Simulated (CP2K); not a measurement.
# AM1 run of C2H6Cl2Si (dichlorodimethylsilane), part 2 of 2

CP2K 2026.2. Earlier steps stand in the parts before.

### 3 The doublet cation, same level

The input, gas.inp:

```
&GLOBAL
  PROJECT_NAME gas
  RUN_TYPE ENERGY
  PRINT_LEVEL MEDIUM
&END

&FORCE_EVAL
  METHOD Quickstep
  &DFT
    CHARGE 1
    MULTIPLICITY 2
    UKS T
    # Quickstep
    &QS
      METHOD AM1
      EPS_DEFAULT 1.0E-10
      &SE
        &COULOMB
          CUTOFF [angstrom] 50
          RC_RANGE [angstrom] 0
        &END
        &EXCHANGE
          CUTOFF [angstrom] 50
          RC_RANGE [angstrom] 0
        &END
      &END
    &END
    # cluster boundary conditions
    &POISSON
      PERIODIC NONE
      POISSON_SOLVER ANALYTIC
    &END
    &SCF
      SCF_GUESS ATOMIC
      EPS_SCF 1.0E-07
      MAX_SCF 150
      ADDED_MOS 2
      &DIAGONALIZATION
        ALGORITHM STANDARD
      &END
      &MIXING
        METHOD DIRECT_P_MIXING
        ALPHA 0.4
      &END
    &END
    &PRINT
      &MOMENTS
        PERIODIC F
        REFERENCE COM
        MAX_MOMENT 1
      &END
      &MO ON
        ENERGIES T
        OCCUPATION_NUMBERS T
        NDIGITS 6
        &EACH
          QS_SCF 0
        &END
        ADD_LAST NUMERIC
      &END
      &HIRSHFELD OFF
      &END
    &END
  &END
  &SUBSYS
    &CELL
      ABC [angstrom] 12.5 12.1 12
      PERIODIC NONE
    &END
    &COORD
      C     -1.474780     0.260330     0.569630
      Si     0.049440     0.400780    -0.470390
      C      1.413930    -0.753620     0.009340
      Cl    -0.457830     0.039560    -2.432040
      Cl     0.750400     2.332220    -0.351670
      H     -1.240880     0.476080     1.614990
      H     -2.234960     0.966850     0.231850
      H     -1.886320    -0.749770     0.503510
      H      1.724400    -0.565080     1.039920
      H      2.278000    -0.616910    -0.643230
      H      1.078600    -1.790430    -0.071900
    &END
    &TOPOLOGY
      &CENTER_COORDINATES
      &END
    &END
  &END
&END
```

The run is started by

```console
$ OMP_NUM_THREADS=1 cp2k.psmp gas.inp > gas.out
```

The log of the run:

```text
CP2K| version string:                                       CP2K version 2026.2
 CP2K| Input file name                                                   gas.inp

 GLOBAL| Basis set file name                                           BASIS_SET
 GLOBAL| Potential file name                                           POTENTIAL
 GLOBAL| Coordinate file name                                      __STD_INPUT__
 GLOBAL| Method name                                                        CP2K
 GLOBAL| Project name                                                        gas
 GLOBAL| Run type                                                         ENERGY
 GLOBAL| FFT library                                                       FFTW3
 GLOBAL| Diagonalization library                                       ScaLAPACK
 GLOBAL| Global print level                                               MEDIUM
 GLOBAL| Total number of message passing processes                             1
 GLOBAL| Number of threads for this process                                    1
 GLOBAL| CPU model name                                                  UNKNOWN

 CELL| Volume [angstrom^3]:                                          1815.000000
 CELL| Vector a [angstrom]:      12.500     0.000     0.000   |a| =    12.500000
 CELL| Vector b [angstrom]:       0.000    12.100     0.000   |b| =    12.100000
 CELL| Vector c [angstrom]:       0.000     0.000    12.000   |c| =    12.000000
 CELL| Angle (b,c), alpha [degree]:                                    90.000000
 CELL| Angle (a,c), beta  [degree]:                                    90.000000
 CELL| Angle (a,b), gamma [degree]:                                    90.000000
 CELL| Numerically orthorhombic:                                             YES
 CELL| Periodicity                                                          NONE

 GENERATE|  Preliminary Number of Bonds generated:                             0
 GENERATE|  Achieved consistency in connectivity generation.

                                   2008 - 2015

 SEMIEMPIRICAL|                             Coulomb Integral cutoff/taper values
 SEMIEMPIRICAL| Cutoff [a.u.]                                             94.486
 SEMIEMPIRICAL| Taper  [a.u.]                                             94.486
 SEMIEMPIRICAL| Range  [a.u.]                                              0.000

 SEMIEMPIRICAL|                            Exchange Integral cutoff/taper values
 SEMIEMPIRICAL| Cutoff [a.u.]                                             94.486
 SEMIEMPIRICAL| Taper  [a.u.]                                             94.486
 SEMIEMPIRICAL| Range  [a.u.]                                              0.000

 ATOMIC KIND INFORMATION

  1. Atomic kind: C                                     Number of atoms:       2

     Orbital Basis Set                                             Carbon_STO-6G

       Number of orbital shell sets:                                           2
       Number of orbital shells:                                               2
       Number of primitive Cartesian functions:                               12
       Number of Cartesian basis functions:                                    4
       Number of spherical basis functions:                                    4
       Norm type:                                                              2

     AE Potential information for                                         Carbon
       Gaussian exponent of the core charge distribution:               3.373250
       Electronic configuration (s p d ...):                       2   2   0   0

  2. Atomic kind: Si                                    Number of atoms:       1

     Orbital Basis Set                                            Silicon_STO-6G

       Number of orbital shell sets:                                           2
       Number of orbital shells:                                               2
       Number of primitive Cartesian functions:                               12
       Number of Cartesian basis functions:                                    4
       Number of spherical basis functions:                                    4
       Norm type:                                                              2

     AE Potential information for                                        Silicon
       Gaussian exponent of the core charge distribution:               1.623245
       Electronic configuration (s p d ...):                       2   2   0   0

  3. Atomic kind: Cl                                    Number of atoms:       2

     Orbital Basis Set                                           Chlorine_STO-6G

       Number of orbital shell sets:                                           2
       Number of orbital shells:                                               2
       Number of primitive Cartesian functions:                               12
       Number of Cartesian basis functions:                                    4
       Number of spherical basis functions:                                    4
       Norm type:                                                              2

     AE Potential information for                                       Chlorine
       Gaussian exponent of the core charge distribution:               2.040608
       Electronic configuration (s p d ...):                       2   5   0   0

  4. Atomic kind: H                                     Number of atoms:       6

     Orbital Basis Set                                           Hydrogen_STO-6G

       Number of orbital shell sets:                                           1
       Number of orbital shells:                                               1
       Number of primitive Cartesian functions:                                6
       Number of Cartesian basis functions:                                    1
       Number of spherical basis functions:                                    1
       Norm type:                                                              2

     AE Potential information for                                       Hydrogen
       Gaussian exponent of the core charge distribution:              12.500000
       Electronic configuration (s p d ...):                       1   0   0   0

 MOLECULE KIND INFORMATION

 All atoms are their own molecule, skipping detailed information

 TOTAL NUMBERS AND MAXIMUM NUMBERS

  Total number of            - Atomic kinds:                                   4
                             - Atoms:                                         11
                             - Shell sets:                                    16
                             - Shells:                                        16
                             - Primitive Cartesian functions:                 96
                             - Cartesian basis functions:                     26
                             - Spherical basis functions:                     26

  Maximum angular momentum of the orbital basis functions:                     1

 MODULE QUICKSTEP: ATOMIC COORDINATES IN ANGSTROM

   Atom Kind Element         X             Y             Z       Z(eff)     Mass
      1    1 C     6      4.753700      6.039435      6.978155   4.0000  12.0107
      2    2 Si   14      6.277920      6.179885      5.938135   4.0000  28.0855
      3    1 C     6      7.642410      5.025485      6.417865   4.0000  12.0107
[... 7 lines of this table left out ...]
     11    4 H     1      7.307080      3.988675      6.336625   1.0000   1.0079

 SCF PARAMETERS         Density guess:                                    ATOMIC
                        --------------------------------------------------------
                        max_scf:                                             150
                        max_scf_history:                                       0
                        max_diis:                                              4
                        --------------------------------------------------------
                        eps_scf:                                        1.00E-07
                        eps_scf_history:                                0.00E+00
                        eps_diis:                                       1.00E-01
                        eps_eigval:                                     1.00E-05
                        --------------------------------------------------------
                        level_shift [a.u.]:                             0.000000
                        added MOs                                         2    2
                        --------------------------------------------------------
                        Mixing method:                           DIRECT_P_MIXING
                        --------------------------------------------------------
                        No outer SCF

 PW_GRID| Information for grid number                                          1
 PW_GRID| Cutoff [a.u.]                                                      1.0
 PW_GRID| spherical cutoff:                                                   NO
 PW_GRID|   Bounds   1             -6       5                Points:          12
 PW_GRID|   Bounds   2             -6       5                Points:          12
 PW_GRID|   Bounds   3             -6       5                Points:          12
 PW_GRID| Volume element (a.u.^3)   7.088         Volume (a.u.^3)     12248.2273
 PW_GRID| Grid span                                                    FULLSPACE

 POISSON| Solver                                                        ANALYTIC
 POISSON| Periodicity                                                       NONE

 Extrapolation method: initial_guess

 Spin 1

 Number of electrons:                                                         16
 Number of occupied orbitals:                                                 16
 Number of molecular orbitals:                                                18

 Spin 2

 Number of electrons:                                                         15
 Number of occupied orbitals:                                                 15
 Number of molecular orbitals:                                                17

 Number of orbital functions:                                                 26
 Number of independent orbital functions:                                     26

 SCF WAVEFUNCTION OPTIMIZATION

  Step     Update method      Time    Convergence         Total energy    Change
  ------------------------------------------------------------------------------
     1 P_Mix/Diag. 0.40E+00    0.0     0.40407165       -36.5576773700 -3.66E+01
     2 P_Mix/Diag. 0.40E+00    0.0     0.24848132       -38.5887262488 -2.03E+00
     3 P_Mix/Diag. 0.40E+00    0.0     0.15077456       -40.0722893164 -1.48E+00
     4 P_Mix/Diag. 0.40E+00    0.0     0.09121085       -41.0660981243 -9.94E-01
     5 DIIS/Diag.  0.73E-02    0.0     0.11044717       -41.7034221725 -6.37E-01
     6 P_Mix/Diag. 0.40E+00    0.0     0.00400984       -42.7339862113 -1.03E+00
     7 DIIS/Diag.  0.30E-03    0.0     0.00334845       -42.7340717935 -8.56E-05
     8 DIIS/Diag.  0.93E-03    0.0     0.00136218       -42.7342827663 -2.11E-04
     9 DIIS/Diag.  0.98E-03    0.0     0.00154514       -42.7342461513  3.66E-05
    10 DIIS/Diag.  0.75E-03    0.0     0.00041357       -42.7342459095  2.42E-07
    11 DIIS/Diag.  0.74E-03    0.0     0.00719571       -42.7342537991 -7.89E-06
    12 DIIS/Diag.  0.28E-03    0.0     0.00239162       -42.7344079386 -1.54E-04
    13 DIIS/Diag.  0.16E-03    0.0     0.00213577       -42.7344235512 -1.56E-05
    14 DIIS/Diag.  0.45E-04    0.0     0.00045147       -42.7344291836 -5.63E-06
    15 DIIS/Diag.  0.18E-04    0.0     0.00018379       -42.7344296133 -4.30E-07
    16 DIIS/Diag.  0.10E-04    0.0     0.00007100       -42.7344296732 -5.99E-08
    17 DIIS/Diag.  0.31E-05    0.0     0.00002353       -42.7344296834 -1.02E-08
    18 DIIS/Diag.  0.11E-05    0.0     0.00000674       -42.7344296852 -1.77E-09
    19 DIIS/Diag.  0.48E-06    0.0     0.00000352       -42.7344296854 -1.93E-10
    20 DIIS/Diag.  0.24E-06    0.0     0.00000115       -42.7344296854 -4.51E-11
    21 DIIS/Diag.  0.18E-06    0.0     0.00000033       -42.7344296854 -8.07E-12
    22 DIIS/Diag.  0.18E-06    0.0     0.00000098       -42.7344296854 -1.53E-12
    23 DIIS/Diag.  0.11E-06    0.0     0.00000062       -42.7344296855 -3.92E-12
    24 DIIS/Diag.  0.13E-06    0.0     0.00000036       -42.7344296854  1.65E-12
    25 DIIS/Diag.  0.11E-06    0.0     0.00000021       -42.7344296855 -1.36E-12
    26 DIIS/Diag.  0.95E-07    0.0     0.00000022       -42.7344296855 -6.18E-13
    27 DIIS/Diag.  0.83E-07    0.0     0.00000007       -42.7344296855 -6.04E-13

  *** SCF run converged in    27 steps ***

  Core-core repulsion energy [eV]:                           2165.88093602788786
  Core Hamiltonian energy [eV]:                             -1854.42883760816517
  Two-electron integral energy [eV]:                        -2948.63013696317239
  Electronic energy [eV]:                                   -3328.74390608975136

  Total energy [eV]:                                        -1162.86297006186328

  Atomic reference energy [eV]:                              1169.00036010381723
  Heat of formation [kcal/mol]:                               141.53158783901642

 MO| ALPHA EIGENVALUES AND OCCUPATION NUMBERS
 MO|
 MO|  Index      Eigenvalue [a.u.]        Eigenvalue [eV]             Occupation
 MO|      1              -1.579553             -42.981811               1.000000
 MO|      2              -1.575027             -42.858666               1.000000
 MO|      3              -1.315732             -35.802879               1.000000
[... 14 lines of this table left out ...]
 MO|     18              -0.224497              -6.108865               0.000000
 MO| Sum:                                                              16.000000
 MO| E(Fermi):           -0.635128 a.u.        -17.282713 eV
 MO| Band gap:            0.406393 a.u.         11.058527 eV

 MO| BETA EIGENVALUES AND OCCUPATION NUMBERS
 MO|
 MO|  Index      Eigenvalue [a.u.]        Eigenvalue [eV]             Occupation
 MO|      1              -1.565256             -42.592774               1.000000
 MO|      2              -1.560401             -42.460668               1.000000
 MO|      3              -1.291181             -35.134835               1.000000
[... 13 lines of this table left out ...]
 MO|     17              -0.230208              -6.264292               0.000000
 MO| Sum:                                                              15.000000
 MO| E(Fermi):           -0.614758 a.u.        -16.728403 eV
 MO| Band gap:            0.218492 a.u.          5.945465 eV

 POPULATION ANALYSIS

 # Atom  Element  Kind  Atomic population (alpha,beta)   Net charge  Spin moment
      1     C        1           2.436862     2.023075    -0.459937     0.413787
      3     C        1           2.436859     2.023078    -0.459937     0.413781
      2     Si       2           1.365928     1.514536     1.119536    -0.148607
[... 7 lines of this table left out ...]
     11     H        4           0.412044     0.423810     0.164146    -0.011766
 # Total charge and spin        16.000000    15.000000     1.000000

 SE_DIPOLE| Dipole type                                             non-periodic
 SE_DIPOLE| Moment [a.u.]           0.15748516       1.27673104      -1.49850137
 SE_DIPOLE| Moment [Debye]          0.40028731       3.24512630      -3.80881020
 SE_DIPOLE| Derivative [a.u.]       0.00000000       0.00000000       0.00000000

 ENERGY| Total FORCE_EVAL ( QS ) energy [hartree]            -42.734429685452540

 MEMORY| Estimated peak process memory [MiB]                                 138

 -------------------------------------------------------------------------------
 ----                             MULTIGRID INFO                            ----
 -------------------------------------------------------------------------------
 total grid count     :          1806              cutoff [a.u.]            1.00

 -------------------------------------------------------------------------------
 -                                                                             -
 -                                T I M I N G                                  -
 -                                                                             -
 -------------------------------------------------------------------------------
 SUBROUTINE                       CALLS  ASD         SELF TIME        TOTAL TIME
                                MAXIMUM       AVERAGE  MAXIMUM  AVERAGE  MAXIMUM
 CP2K                                 1  1.0    0.003    0.003    0.084    0.084
 qs_energies                          1  2.0    0.000    0.000    0.077    0.077
 scf_env_do_scf                       1  3.0    0.000    0.000    0.075    0.075
 scf_env_do_scf_inner_loop           27  4.0    0.002    0.002    0.075    0.075
 qs_scf_new_mos                      27  5.0    0.000    0.000    0.054    0.054
 calculate_dm_sparse                 54  6.0    0.000    0.000    0.033    0.033
 cp_dbcsr_plus_fm_fm_t               54  7.0    0.000    0.000    0.033    0.033
 dbcsr_multiply_generic              54  8.0    0.002    0.002    0.025    0.025
 qs_ks_update_qs_env                 27  5.0    0.000    0.000    0.016    0.016
 rebuild_ks_matrix                   27  6.0    0.000    0.000    0.015    0.015
 build_se_fock_matrix                27  7.0    0.000    0.000    0.015    0.015
 make_m2s                           108  9.0    0.001    0.001    0.012    0.012
 build_fock_matrix_coulomb           27  8.0    0.003    0.003    0.011    0.011
 dbcsr_finalize                     937 10.3    0.002    0.002    0.008    0.008
 dbcsr_complete_redistribute        162  8.3    0.004    0.004    0.008    0.008
 -------------------------------------------------------------------------------

 -------------------------------------------------------------------------------
```

Run time: 0.33 s. Hardware: 1 thread of Arm Neoverse V1, shared host.

### 4 What came out

What follows sums up all 2 parts.

At AM1:

```
                                          quantity            value
                   singlet C2H6Cl2Si: total energy     -43.14176 Eh
                  singlet C2H6Cl2Si: dipole moment           2.63 D
                    singlet C2H6Cl2Si: HOMO energy        -11.36 eV
                    singlet C2H6Cl2Si: LUMO energy         -0.62 eV
                  singlet C2H6Cl2Si: HOMO–LUMO gap         10.73 eV
              singlet C2H6Cl2Si: heat of formation  -114.1 kcal/mol
                      doublet cation: total energy     -42.73443 Eh
doublet cation: HOMO energy (highest over α and β)        -16.73 eV
 doublet cation: LUMO energy (lowest over α and β)        -10.78 eV
                 doublet cation: heat of formation   141.5 kcal/mol
vertical ionisation energy (to the doublet cation)        11.084 eV
```

In words: The vertical ionisation energy comes to 11.08 eV (1069 kJ/mol).
